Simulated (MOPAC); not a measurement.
# CH4MoOS2 (SMILES [CH3][Mo]([OH])(=[S])=[S]): PM6

What is the adiabatic ionisation energy of CH4MoOS2 at PM6? 

The results are computed with MOPAC 23.2.5.

### Step 1. Starting point

The species is CH4MoOS2 (9 atoms), meant as a singlet with charge 0. As SMILES, `[CH3][Mo]([OH])(=[S])=[S]`. All atoms were displaced at random from a relaxed shape. The run starts from this shape.

Bond lengths: C1–Mo2 2.090 Å, Mo2–O3 1.861 Å, Mo2–S4 2.080 Å, Mo2–S5 2.103 Å, C1–H6 1.074 Å, C1–H7 1.092 Å, C1–H8 1.104 Å, O3–H9 0.965 Å. Some angles: C1–Mo2–O3 107.6°, C1–Mo2–S4 105.1°, C1–Mo2–S5 104.2°, O3–Mo2–S4 115.0°, O3–Mo2–S5 112.7°, S4–Mo2–S5 111.3°, Mo2–C1–H6 109.6°, Mo2–C1–H7 111.7°, Mo2–C1–H8 107.5°, Mo2–O3–H9 123.2°.

### Step 2. A structure relaxation at PM6

input.mop reads:

```
PM6 GNORM=0.02 CYCLES=300 CHARGE=0 GRADIENTS PRECISE DISP THREADS=1 AUX(PRECISION=6)
CH4MoOS2 charge 0

C     -1.214657     0.506886    -0.196925
Mo     0.769087    -0.151965    -0.197662
O      1.242286    -0.518159     1.564491
S      0.792040    -1.795886    -1.472506
S      1.848544     1.458997    -1.011586
H     -1.305736     1.372737     0.432556
H     -1.550240     0.780781    -1.199797
H     -1.837858    -0.316828     0.193671
H      1.355796    -1.413160     1.906173
```

On the command line:

```console
mopac input.mop
```

input.out:

```text
MOPAC v23.2.5
PM6 CALCULATION RESULTS
[...]
 *  GNORM      - EXIT WHEN GRADIENT NORM DROPS BELOW 0.020
[...]
           Empirical Formula: C H4 O Mo S2  =     9 atoms
      MOLECULAR POINT GROUP   :   C1
[...]
 CYCLE:     1 TIME:   0.016 TIME LEFT:  2.00D  GRAD.:    70.581 HEAT: -34.35494
[...]
 CYCLE:    57 TIME:   0.008 TIME LEFT:  2.00D  GRAD.:     0.012 HEAT: -47.47066
[...]
     SCF FIELD WAS ACHIEVED
[...]
                              SUM =        -47.47066 KCAL/MOL = FINAL HEAT OF FORMATION
          TOTAL ENERGY            =      -1012.61390 EV
          ELECTRONIC ENERGY       =      -3072.05292 EV
          CORE-CORE REPULSION     =       2059.43901 EV
          COSMO AREA              =        148.30 SQUARE ANGSTROMS
          COSMO VOLUME            =        146.15 CUBIC ANGSTROMS
          GRADIENT NORM           =          0.01173          =       0.00391 PER ATOM
          IONIZATION POTENTIAL    =          8.034798 EV
          HOMO LUMO ENERGIES (EV) =         -8.035  0.082
          NO. OF FILLED LEVELS    =         16
          MOLECULAR WEIGHT        =        192.1020         POINT GROUP:  Cs
[...]
                             CARTESIAN COORDINATES
   1    C       -1.283408355     0.546785286    -0.344385239
   2   Mo        0.764855079    -0.183270287    -0.106403781
   3    O        1.387195814    -0.693626406     1.599148909
   4    S        0.738282265    -1.720111112    -1.553282972
   5    S        1.795771802     1.429372723    -0.996679850
   6    H       -1.426141260     1.442319527     0.266997709
   7    H       -1.471593719     0.794448531    -1.393468362
   8    H       -1.987376084    -0.227491945    -0.026502223
   9    H        1.849164803    -0.979239022     2.337687161
           Empirical Formula: C H4 O Mo S2  =     9 atoms
      MOLECULAR POINT GROUP   :   Cs
[...]
              NET ATOMIC CHARGES AND DIPOLE CONTRIBUTIONS
  ATOM NO.   TYPE          CHARGE      No. of ELECS.   s-Pop       p-Pop       d-Pop
    1          C          -0.673158        4.6732     1.08581     3.58735
    2         Mo           1.260121        4.7399     0.25603     0.32488     4.15897
    3          O          -0.590548        6.5905     1.61158     4.97897
    4          S          -0.416192        6.4162     1.91952     4.37795     0.11872
    5          S          -0.416144        6.4161     1.91952     4.37791     0.11872
    6          H           0.160612        0.8394     0.83939
    7          H           0.174658        0.8253     0.82534
    8          H           0.160601        0.8394     0.83940
    9          H           0.340050        0.6600     0.65995
 DIPOLE           X         Y         Z       TOTAL
 POINT-CHG.    -1.069    -0.324     3.865     4.024
 HYBRID         0.641    -0.035    -1.019     1.204
 SUM           -0.428    -0.359     2.847     2.901
[...]
 * JOB ENDED NORMALLY *
[...]
```

Run time: 0.4 s. Hardware: 1 thread of Arm Neoverse V2, shared host.

Step by step:

```csv
step,energy from the first frame kept (eV),largest force (eV/Å)
0,0.0000,1.6758
3,-0.2788,1.5589
6,-0.4620,0.9235
9,-0.4973,0.2011
12,-0.5237,0.2727
15,-0.5463,0.1536
18,-0.5517,0.0750
21,-0.5551,0.0864
24,-0.5592,0.1282
27,-0.5654,0.0590
30,-0.5671,0.0355
33,-0.5679,0.0245
36,-0.5683,0.0188
39,-0.5686,0.0084
42,-0.5687,0.0061
45,-0.5687,0.0030
48,-0.5687,0.0074
51,-0.5687,0.0024
54,-0.5687,0.0018
56,-0.5688,0.0002
```

After the run. Bond lengths: C1–Mo2 2.187 Å, Mo2–O3 1.886 Å, Mo2–S4 2.111 Å, Mo2–S5 2.111 Å, C1–H6 1.094 Å, C1–H7 1.094 Å, C1–H8 1.094 Å, O3–H9 0.917 Å. Some angles: C1–Mo2–O3 119.8°, C1–Mo2–S4 99.0°, C1–Mo2–S5 99.0°, O3–Mo2–S4 115.3°, O3–Mo2–S5 115.3°, S4–Mo2–S5 105.9°, Mo2–C1–H6 109.6°, Mo2–C1–H7 109.9°, Mo2–C1–H8 109.6°, Mo2–O3–H9 168.3°.

### Step 3. The doublet cation: a geometry optimisation at PM6

mol.mop reads:

```
PM6 CHARGE=1 CYCLES=300 DISP UHF DOUBLET GNORM=0.05 AUX(PRECISION=9) THREADS=1
CH4MoOS2

C     -1.283408 1     0.546785 1    -0.344385 1
Mo     0.764855 1    -0.183270 1    -0.106404 1
O      1.387196 1    -0.693626 1     1.599149 1
S      0.738282 1    -1.720111 1    -1.553283 1
S      1.795772 1     1.429373 1    -0.996680 1
H     -1.426141 1     1.442320 1     0.266998 1
H     -1.471594 1     0.794449 1    -1.393468 1
H     -1.987376 1    -0.227492 1    -0.026502 1
H      1.849165 1    -0.979239 1     2.337687 1
```

On the command line:

```console
mopac mol.mop
```

mol.out, cut to the lines that bear on the results:

```text
MOPAC v23.2.5
PM6 CALCULATION RESULTS
[...]
 *  GNORM      - EXIT WHEN GRADIENT NORM DROPS BELOW 0.050
[...]
           Empirical Formula: C H4 O Mo S2  =     9 atoms
      MOLECULAR POINT GROUP   :   Cs
[...]
 CYCLE:     1 TIME:   0.031 TIME LEFT:  2.00D  GRAD.:    51.162 HEAT:  127.9686
[...]
 CYCLE:    40 TIME:   0.000 TIME LEFT:  2.00D  GRAD.:     0.040 HEAT:  124.9808
[...]
     SCF FIELD WAS ACHIEVED
[...]
                              SUM =        124.98081 KCAL/MOL = FINAL HEAT OF FORMATION
          TOTAL ENERGY            =      -1005.13570 EV
          ELECTRONIC ENERGY       =      -3075.83506 EV
          CORE-CORE REPULSION     =       2070.69936 EV
          COSMO AREA              =        147.45 SQUARE ANGSTROMS
          COSMO VOLUME            =        145.40 CUBIC ANGSTROMS
          GRADIENT NORM           =          0.04002          =       0.01334 PER ATOM
          IONIZATION POTENTIAL    =         13.530123 EV
          ALPHA SOMO LUMO (EV)    =        -13.572 -4.988
          BETA  SOMO LUMO (EV)    =        -13.530 -6.808
          NO. OF ALPHA ELECTRONS  =         16
          NO. OF BETA  ELECTRONS  =         15
          MOLECULAR WEIGHT        =        192.1020         POINT GROUP:  Cs
[...]
                             CARTESIAN COORDINATES
[...]
              NET ATOMIC CHARGES AND DIPOLE CONTRIBUTIONS
  ATOM NO.   TYPE          CHARGE      No. of ELECS.   s-Pop       p-Pop       d-Pop
    1          C          -0.725870        4.7259     1.09844     3.62743
    2         Mo           1.194349        4.8057     0.24564     0.33309     4.22692
    3          O          -0.540366        6.5404     1.61199     4.92838
    4          S           0.057589        5.9424     1.90693     3.88024     0.15524
    5          S           0.057128        5.9429     1.90697     3.88067     0.15523
    6          H           0.194020        0.8060     0.80598
    7          H           0.197607        0.8024     0.80239
    8          H           0.193968        0.8060     0.80603
    9          H           0.371576        0.6284     0.62842
 DIPOLE           X         Y         Z       TOTAL
 POINT-CHG.     0.315    -0.279     0.958     1.046
 HYBRID         0.307     0.022    -0.706     0.770
 SUM            0.622    -0.257     0.252     0.719
[...]
                    (S**2)  =    0.838522
[...]
 * JOB ENDED NORMALLY *
[...]
```

Run time: 0.36 s. Hardware: 1 thread of Arm Neoverse V2, shared host.

Step by step:

```csv
step,energy from the first frame kept (eV),largest force (eV/Å)
0,0.0000,1.4432
2,-0.0612,0.6991
4,-0.0902,0.3686
6,-0.1128,0.3527
8,-0.1225,0.1098
10,-0.1252,0.0675
12,-0.1274,0.0649
14,-0.1286,0.0572
16,-0.1290,0.0242
18,-0.1292,0.0237
20,-0.1294,0.0148
22,-0.1294,0.0063
24,-0.1294,0.0065
26,-0.1295,0.0144
28,-0.1295,0.0053
30,-0.1295,0.0064
32,-0.1296,0.0044
34,-0.1296,0.0021
36,-0.1296,0.0014
38,-0.1296,0.0015
39,-0.1296,0.0009
```

After the run. Bond lengths: C1–Mo2 2.152 Å, Mo2–O3 1.850 Å, Mo2–S4 2.114 Å, Mo2–S5 2.114 Å, C1–H6 1.104 Å, C1–H7 1.097 Å, C1–H8 1.104 Å, O3–H9 0.939 Å. Some angles: C1–Mo2–O3 126.1°, C1–Mo2–S4 100.6°, C1–Mo2–S5 100.7°, O3–Mo2–S4 115.3°, O3–Mo2–S5 115.3°, S4–Mo2–S5 93.2°, Mo2–C1–H6 109.6°, Mo2–C1–H7 115.0°, Mo2–C1–H8 109.5°, Mo2–O3–H9 173.3°.

### Step 4. What came out

Level: PM6.

```
                                                               quantity           value
                                    run 1, PM6: total energy at the end    -37.21287 Eh
                                              run 1, PM6: dipole moment          2.90 D
                                                run 1, PM6: HOMO energy        -8.04 eV
                                                run 1, PM6: LUMO energy         0.08 eV
                                              run 1, PM6: HOMO–LUMO gap         8.12 eV
                                          run 1, PM6: heat of formation  -47.5 kcal/mol
                                doublet cation: total energy at the end    -36.93806 Eh
                             doublet cation: HOMO energy (over α and β)       -13.53 eV
                             doublet cation: LUMO energy (over α and β)        -6.81 eV
                                      doublet cation: heat of formation  125.0 kcal/mol
                                                   doublet cation: ⟨S²⟩           0.839
adiabatic ionisation energy (to the doublet cation, no zero-point term)        7.478 eV
```

What this shows: The adiabatic ionisation energy (to the doublet cation, no zero-point term) is 7.48 eV (722 kJ/mol). The optimisation (run 1, PM6) took 56 steps and changed the energy by -0.569 eV. The optimisation (doublet cation) took 39 steps and changed the energy by -0.130 eV.
